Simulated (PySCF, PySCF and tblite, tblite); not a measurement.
**C10H16: conformers and averaged spectra**

Aim: find the conformers of C10H16 (`CC(C)C1=C[C@H]2CC[C@@H]1C2`), weigh them, and average their properties.

Computed with tblite 0.8.0 (tight binding) and PySCF 2.14.0 (DFT, with response routines of our own); each step states its level. Atoms count from 0 throughout.

### 1 The starting structure

26 atoms, charge 0, multiplicity 1; geometry from: MMFF94s geometry.

Bonds of the start (Å): C0–C1 1.55, C0–H10 1.10, C0–H11 1.10, C0–H12 1.08, C1–C2 1.53, C1–C3 1.50, C1–H13 1.09, C2–H14 1.10, C2–H15 1.09, C2–H16 1.09, C3–C4 1.36, C3–C8 1.51, C4–C5 1.52, C4–H17 1.07, C5–C6 1.54, C5–C9 1.52, C5–H18 1.09, C6–C7 1.55, C6–H19 1.10, C6–H20 1.10, C7–C8 1.55, C7–H21 1.09, C7–H22 1.09, C8–C9 1.54 and more.

### 2 GFN2-xTB relaxation, conformer 1

What the job is given:

```
{"job": {"xc": "GFN2-xTB", "basis": "xTB", "kind": "relax"}, "charge": 0, "multiplicity": 1}
C      2.487200     0.033800     1.301500
C      1.712900     0.294200    -0.012500
C      2.431300    -0.432400    -1.152600
C      0.270900    -0.098500     0.053400
C     -0.414700    -0.805500     0.993300
C     -1.867400    -0.824500     0.554300
C     -2.423500     0.604200     0.731200
C     -1.637900     1.416100    -0.331100
C     -0.734400     0.337700    -0.981200
C     -1.669700    -0.879700    -0.955100
H      2.004000     0.558400     2.139800
H      2.518000    -1.034000     1.547700
H      3.503500     0.403100     1.234400
H      1.762500     1.368900    -0.198300
H      1.947900    -0.191600    -2.115900
H      3.467900    -0.117300    -1.211100
H      2.402100    -1.513000    -1.018300
H     -0.032000    -1.241200     1.897900
H     -2.458600    -1.628700     0.988200
H     -2.257300     1.000000     1.748900
H     -3.501300     0.636600     0.522700
H     -1.075700     2.235800     0.113400
H     -2.335100     1.839200    -1.056400
H     -0.338500     0.586600    -1.962400
H     -1.179700    -1.796000    -1.301900
H     -2.603200    -0.729600    -1.516700
```

Command:

```
$ OMP_NUM_THREADS=1 python ens_run.py task.json out
```

The driver reads the study from task.json and runs its stages one after another.

The log of the run:

```text
step      E/eV     max force
  0    -804.55201    1.690
  1    -804.59838    1.305
  2    -804.61691    0.195
  3    -804.62258    0.225
  4    -804.63041    0.127
  5    -804.63363    0.114
  6    -804.63764    0.122
  7    -804.64021    0.133
  8    -804.64221    0.095
  9    -804.64318    0.067
 10    -804.64385    0.046
 11    -804.64451    0.058
 12    -804.64539    0.071
 13    -804.64635    0.081
 14    -804.64716    0.064
 15    -804.64770    0.042
 16    -804.64806    0.042
 17    -804.64833    0.039
 18    -804.64833    0.039
 19    -804.64844    0.026
 20    -804.64859    0.020
 21    -804.64864    0.023
 22    -804.64877    0.021
 23    -804.64883    0.022
 24    -804.64890    0.019
 25    -804.64897    0.020
 26    -804.64904    0.019
 27    -804.64912    0.018
 28    -804.64919    0.018
 29    -804.64925    0.018
 30    -804.64931    0.014
 31    -804.64935    0.013
 32    -804.64938    0.013
 33    -804.64941    0.014
 34    -804.64946    0.017
 35    -804.64951    0.019
 36    -804.64956    0.016
 37    -804.64960    0.015
 38    -804.64964    0.015
 39    -804.64969    0.017
 40    -804.64973    0.016
 41    -804.64978    0.015
 42    -804.64982    0.013
 43    -804.64985    0.013
 44    -804.64989    0.015
 45    -804.64994    0.017
 46    -804.65001    0.017
 47    -804.65008    0.016
 48    -804.65014    0.018
 49    -804.65022    0.025
 50    -804.65032    0.027
 51    -804.65045    0.025
 52    -804.65058    0.024
 53    -804.65070    0.019
 54    -804.65080    0.020
 55    -804.65088    0.017
 56    -804.65094    0.012
 57    -804.65097    0.010
 58    -804.65100    0.009
 59    -804.65102    0.010
 60    -804.65104    0.010
 61    -804.65105    0.009
 62    -804.65107    0.010
 63    -804.65110    0.011
 64    -804.65113    0.014
 65    -804.65117    0.015
 66    -804.65121    0.015
 67    -804.65126    0.015
 68    -804.65131    0.016
 69    -804.65138    0.017
 70    -804.65144    0.018
 71    -804.65151    0.018
 72    -804.65156    0.015
 73    -804.65160    0.013
 74    -804.65163    0.012
 75    -804.65165    0.013
 76    -804.65169    0.018
 77    -804.65174    0.020
 78    -804.65178    0.020
 79    -804.65181    0.016
 80    -804.65184    0.013
 81    -804.65187    0.013
 82    -804.65190    0.015
 83    -804.65194    0.012
 84    -804.65196    0.013
 85    -804.65199    0.012
 86    -804.65202    0.012
 87    -804.65203    0.010
 88    -804.65204    0.006
 89    -804.65206    0.009
 90    -804.65207    0.011
 91    -804.65210    0.014
 92    -804.65212    0.014
 93    -804.65214    0.011
 94    -804.65215    0.010
 95    -804.65218    0.013
 96    -804.65221    0.014
 97    -804.65224    0.011
 98    -804.65226    0.009
 99    -804.65227    0.008
100    -804.65228    0.007
101    -804.65228    0.004
102    -804.65229    0.004
103    -804.65229    0.005
104    -804.65230    0.005
105    -804.65230    0.004
106    -804.65230    0.004
```

The energy fell by 0.100 eV, and the atoms moved 0.11 Å (root mean square).

### 3 GFN2-xTB relaxation, conformer 2

What the job is given:

```
{"job": {"xc": "GFN2-xTB", "basis": "xTB", "kind": "relax"}, "charge": 0, "multiplicity": 1}
C      2.080100     1.260100    -0.613300
C      1.784900    -0.109400    -0.016300
C      2.558800    -0.262400     1.319100
C      0.312500    -0.346100     0.114400
C     -0.462100    -0.540300     1.215000
C     -1.885200    -0.732000     0.723100
C     -2.382900     0.623500     0.178200
C     -1.499200     0.833000    -1.076700
C     -0.603000    -0.431200    -1.083800
C     -1.594900    -1.487400    -0.569300
H      1.670300     2.064400     0.016200
H      3.145400     1.421900    -0.722200
H      1.617500     1.361400    -1.596800
H      2.191500    -0.874900    -0.694300
H      2.389500    -1.241800     1.756600
H      3.624100    -0.136100     1.168800
H      2.235400     0.496500     2.051000
H     -0.155100    -0.533100     2.242200
H     -2.540100    -1.239200     1.433700
H     -2.256700     1.439800     0.906600
H     -3.443600     0.568000    -0.097200
H     -0.936000     1.764000    -1.026700
H     -2.131400     0.868000    -1.962900
H     -0.129600    -0.674900    -2.032800
H     -1.128600    -2.465100    -0.412200
H     -2.482800    -1.604200    -1.207100
```

The log of the run:

```text
step      E/eV     max force
  0    -804.55233    1.693
  1    -804.59407    1.294
  2    -804.61215    0.208
  3    -804.61813    0.231
  4    -804.62593    0.140
  5    -804.62893    0.126
  6    -804.63287    0.142
  7    -804.63535    0.150
  8    -804.63717    0.082
  9    -804.63801    0.055
 10    -804.63858    0.050
 11    -804.63918    0.065
 12    -804.63998    0.068
 13    -804.64087    0.065
 14    -804.64161    0.055
 15    -804.64213    0.048
 16    -804.64251    0.050
 17    -804.64282    0.039
 18    -804.64282    0.039
 19    -804.64296    0.032
 20    -804.64318    0.026
 21    -804.64326    0.025
 22    -804.64346    0.029
 23    -804.64361    0.029
 24    -804.64375    0.025
 25    -804.64387    0.024
 26    -804.64401    0.026
 27    -804.64415    0.024
 28    -804.64429    0.023
 29    -804.64442    0.025
 30    -804.64452    0.020
 31    -804.64460    0.020
 32    -804.64467    0.019
 33    -804.64474    0.016
 34    -804.64482    0.022
 35    -804.64491    0.022
 36    -804.64499    0.017
 37    -804.64505    0.015
 38    -804.64509    0.014
 39    -804.64513    0.014
 40    -804.64517    0.012
 41    -804.64520    0.013
 42    -804.64523    0.011
 43    -804.64524    0.012
 44    -804.64526    0.011
 45    -804.64528    0.011
 46    -804.64530    0.012
 47    -804.64532    0.011
 48    -804.64534    0.010
 49    -804.64537    0.012
 50    -804.64539    0.012
 51    -804.64542    0.012
 52    -804.64545    0.011
 53    -804.64548    0.010
 54    -804.64550    0.010
 55    -804.64552    0.007
 56    -804.64554    0.007
 57    -804.64554    0.005
 58    -804.64555    0.005
 59    -804.64556    0.006
 60    -804.64556    0.005
 61    -804.64557    0.004
```

Gain 0.093 eV; displacement 0.05 Å root mean square.

### 4 Shieldings, conformer 1: PBE0/pcSseg-1

What the job is given:

```
{"job": {"xc": "PBE0", "basis": "pcSseg-1", "kind": "nmr", "pop": true}, "charge": 0, "multiplicity": 1}
C      2.418688     0.138062     1.304814
C      1.713507     0.302018    -0.039201
C      2.431640    -0.514472    -1.119888
C      0.275722    -0.104717     0.022931
C     -0.385080    -0.832432     0.919090
C     -1.835808    -0.862668     0.511342
C     -2.373596     0.564048     0.770095
C     -1.611804     1.407679    -0.268728
C     -0.744529     0.355780    -0.998147
C     -1.695361    -0.843248    -1.013565
H      1.892533     0.687843     2.081584
H      2.455643    -0.911285     1.586795
H      3.438140     0.513030     1.244015
H      1.750250     1.360044    -0.330002
H      1.944713    -0.391681    -2.084378
H      3.467316    -0.194606    -1.211658
H      2.416224    -1.570610    -0.859486
H     -0.015098    -1.273526     1.825926
H     -2.438973    -1.654444     0.950036
H     -2.176374     0.884438     1.792318
H     -3.449753     0.601209     0.601370
H     -0.995651     2.178651     0.192813
H     -2.294724     1.888857    -0.968769
H     -0.346184     0.693004    -1.952499
H     -1.231141    -1.746637    -1.407021
H     -2.631345    -0.651722    -1.536513
```

The log of the run:

```text
coarse grid: 20784 points
cycle   1  E = -390.0163446226  dE =  1.416e+00  |g| = 4.998e-01  |ddm| = 4.514e+00
cycle   2  E = -389.9959230242  dE =  2.042e-02  |g| = 5.927e-01  |ddm| = 1.177e+00
cycle   3  E = -390.0862448215  dE = -9.032e-02  |g| = 5.523e-02  |ddm| = 7.250e-01
cycle   4  E = -390.0867141682  dE = -4.693e-04  |g| = 2.750e-02  |ddm| = 9.194e-02
cycle   5  E = -390.0868791628  dE = -1.650e-04  |g| = 7.892e-03  |ddm| = 3.361e-02
cycle   6  E = -390.0868919582  dE = -1.280e-05  |g| = 3.198e-03  |ddm| = 1.049e-02
cycle   7  E = -390.0868945332  dE = -2.575e-06  |g| = 3.699e-04  |ddm| = 3.409e-03
final grid: 198032 points
cycle   8  E = -390.1504675802  dE = -6.772e-05  |g| = 1.081e-02  |ddm| = 5.789e-02
cycle   9  E = -390.1504501715  dE =  1.741e-05  |g| = 1.379e-02  |ddm| = 2.760e-02
cycle  10  E = -390.1504983078  dE = -4.814e-05  |g| = 1.245e-03  |ddm| = 1.633e-02
cycle  11  E = -390.1504986106  dE = -3.029e-07  |g| = 5.054e-04  |ddm| = 1.631e-03
cycle  12  E = -390.1504986697  dE = -5.909e-08  |g| = 1.284e-04  |ddm| = 5.781e-04
cycle  13  E = -390.1504986733  dE = -3.617e-09  |g| = 4.296e-05  |ddm| = 1.776e-04
cycle  14  E = -390.1504986738  dE = -4.662e-10  |g| = 4.063e-06  |ddm| = 4.805e-05
converged SCF energy = -390.1504986738

GIAO shielding tensors (ppm)
atom      isotropic    diamagn.    paramagn.     s11        s22        s33       span
  0 C      164.291     247.196     -82.906    146.917    159.225    186.730     39.813
  1 C      154.650     240.730     -86.081    146.081    154.194    163.673     17.592
  2 C      161.751     246.770     -85.019    146.496    153.137    185.619     39.123
  3 C       20.199     261.091    -240.892    -85.120      5.194    140.523    225.643
  4 C       54.861     248.779    -193.918    -43.868     49.882    158.568    202.436
  5 C      141.646     252.301    -110.655    134.171    139.946    150.821     16.650
  6 C      157.526     249.012     -91.485    143.569    154.427    174.583     31.014
  7 C      159.726     247.755     -88.029    147.189    155.853    176.135     28.946
  8 C      138.543     241.719    -103.176    127.320    137.661    150.648     23.327
  9 C      134.946     249.536    -114.590    111.724    135.293    157.821     46.097
 10 H       30.641      30.683      -0.042     25.908     29.321     36.694     10.786
 11 H       30.624      30.929      -0.305     27.114     29.319     35.439      8.325
 12 H       30.627      28.832       1.795     26.062     28.137     37.680     11.618
 13 H       29.502      31.732      -2.229     25.353     29.184     33.970      8.617
 14 H       30.170      30.527      -0.357     25.144     29.922     35.444     10.300
 15 H       30.540      29.035       1.505     26.154     27.738     37.730     11.576
 16 H       31.119      30.391       0.728     27.948     29.391     36.018      8.070
 17 H       25.879      35.023      -9.144     23.094     25.747     28.795      5.700
 18 H       29.031      33.036      -4.004     24.934     26.073     36.086     11.152
 19 H       30.573      30.357       0.216     26.371     27.120     38.229     11.859
 20 H       29.937      30.410      -0.473     24.911     26.915     37.986     13.075
 21 H       30.682      30.866      -0.184     25.748     28.509     37.789     12.041
 22 H       30.002      30.742      -0.740     24.930     27.185     37.891     12.962
 23 H       29.098      33.082      -3.985     24.916     28.125     34.252      9.336
 24 H       30.322      31.851      -1.529     26.350     27.920     36.698     10.348
 25 H       30.665      32.771      -2.106     25.988     26.912     39.096     13.108
```

Wall time 53 s (1 thread of AMD EPYC 7B13, shared host).

Key values: HOMO -6.54 eV, LUMO 0.70 eV; dipole 0.30 D.

### 5 Shieldings, conformer 2: PBE0/pcSseg-1

What the job is given:

```
{"job": {"xc": "PBE0", "basis": "pcSseg-1", "kind": "nmr", "pop": false}, "charge": 0, "multiplicity": 1}
C      2.037253     1.278330    -0.611036
C      1.791398    -0.112985    -0.017651
C      2.515544    -0.251818     1.319190
C      0.324342    -0.378256     0.109208
C     -0.436257    -0.540923     1.188475
C     -1.856987    -0.746072     0.728486
C     -2.331746     0.623035     0.191095
C     -1.466008     0.811199    -1.068209
C     -0.600507    -0.470253    -1.088418
C     -1.613914    -1.500761    -0.582350
H      1.628395     2.043280     0.045974
H      3.104974     1.455499    -0.722645
H      1.569843     1.370601    -1.588258
H      2.202991    -0.854195    -0.716611
H      2.336445    -1.233551     1.750535
H      3.587144    -0.124354     1.181264
H      2.167286     0.504162     2.018910
H     -0.151319    -0.484119     2.222534
H     -2.530204    -1.201021     1.451650
H     -2.175872     1.413052     0.924735
H     -3.393015     0.589820    -0.054991
H     -0.855062     1.710431    -1.019234
H     -2.079760     0.864035    -1.967632
H     -0.119342    -0.670883    -2.043627
H     -1.176316    -2.486278    -0.428477
H     -2.500350    -1.585363    -1.209642
```

The log of the run:

```text
coarse grid: 20784 points
cycle   1  E = -390.0167693437  dE =  1.418e+00  |g| = 4.986e-01  |ddm| = 4.517e+00
cycle   2  E = -389.9964328408  dE =  2.034e-02  |g| = 5.918e-01  |ddm| = 1.173e+00
cycle   3  E = -390.0861882265  dE = -8.976e-02  |g| = 5.730e-02  |ddm| = 7.188e-01
cycle   4  E = -390.0867189783  dE = -5.308e-04  |g| = 2.655e-02  |ddm| = 9.367e-02
cycle   5  E = -390.0868719296  dE = -1.530e-04  |g| = 8.000e-03  |ddm| = 3.263e-02
cycle   6  E = -390.0868855088  dE = -1.358e-05  |g| = 2.960e-03  |ddm| = 1.028e-02
cycle   7  E = -390.0868876846  dE = -2.176e-06  |g| = 5.068e-04  |ddm| = 3.301e-03
final grid: 198032 points
cycle   8  E = -390.1503609925  dE = -7.585e-05  |g| = 1.075e-02  |ddm| = 6.527e-02
cycle   9  E = -390.1503432175  dE =  1.777e-05  |g| = 1.380e-02  |ddm| = 2.672e-02
cycle  10  E = -390.1503912052  dE = -4.799e-05  |g| = 1.367e-03  |ddm| = 1.594e-02
cycle  11  E = -390.1503915873  dE = -3.821e-07  |g| = 5.124e-04  |ddm| = 1.734e-03
cycle  12  E = -390.1503916482  dE = -6.089e-08  |g| = 1.329e-04  |ddm| = 5.886e-04
cycle  13  E = -390.1503916521  dE = -3.890e-09  |g| = 4.156e-05  |ddm| = 1.869e-04
cycle  14  E = -390.1503916525  dE = -4.353e-10  |g| = 5.404e-06  |ddm| = 4.727e-05
converged SCF energy = -390.1503916525

GIAO shielding tensors (ppm)
atom      isotropic    diamagn.    paramagn.     s11        s22        s33       span
  0 C      162.709     247.979     -85.270    150.744    153.791    183.593     32.849
  1 C      151.792     241.367     -89.575    140.136    152.402    162.839     22.702
  2 C      165.046     247.219     -82.173    150.722    157.521    186.894     36.172
  3 C       21.293     260.243    -238.950    -83.074      4.542    142.410    225.484
  4 C       53.553     248.774    -195.220    -44.219     45.262    159.617    203.836
  5 C      141.299     252.539    -111.240    132.780    140.214    150.904     18.124
  6 C      157.648     248.184     -90.536    144.391    154.611    173.942     29.551
  7 C      159.181     247.067     -87.885    147.066    154.790    175.689     28.622
  8 C      137.251     241.518    -104.267    128.365    138.232    145.157     16.791
  9 C      133.872     250.697    -116.825    108.668    135.282    157.666     48.998
 10 H       31.264      30.826       0.438     28.091     29.922     35.779      7.688
 11 H       30.581      29.359       1.222     26.015     28.061     37.668     11.653
 12 H       30.219      31.018      -0.799     25.107     30.515     35.037      9.930
 13 H       29.261      31.306      -2.044     25.532     28.279     33.974      8.442
 14 H       30.422      30.248       0.174     25.726     28.757     36.783     11.056
 15 H       30.679      28.548       2.131     26.100     28.197     37.738     11.638
 16 H       30.746      30.778      -0.031     27.282     29.566     35.391      8.109
 17 H       25.832      34.856      -9.024     23.550     25.346     28.601      5.051
 18 H       29.017      32.961      -3.944     24.877     26.088     36.086     11.209
 19 H       30.598      30.263       0.336     26.571     27.207     38.017     11.447
 20 H       29.942      30.356      -0.413     24.868     26.956     38.003     13.135
 21 H       30.622      31.018      -0.397     25.195     29.383     37.287     12.093
 22 H       29.994      30.760      -0.766     25.011     27.254     37.716     12.705
 23 H       29.111      32.920      -3.809     25.575     27.614     34.145      8.570
 24 H       30.249      31.975      -1.725     26.486     27.322     36.940     10.454
 25 H       30.648      32.749      -2.101     25.996     26.776     39.170     13.174
```

It took 48 s on 1 thread of AMD EPYC 7B13, shared host.

This run: HOMO -6.56 eV, LUMO 0.67 eV; dipole 0.29 D.

(Part 1 of 2 ends here.)
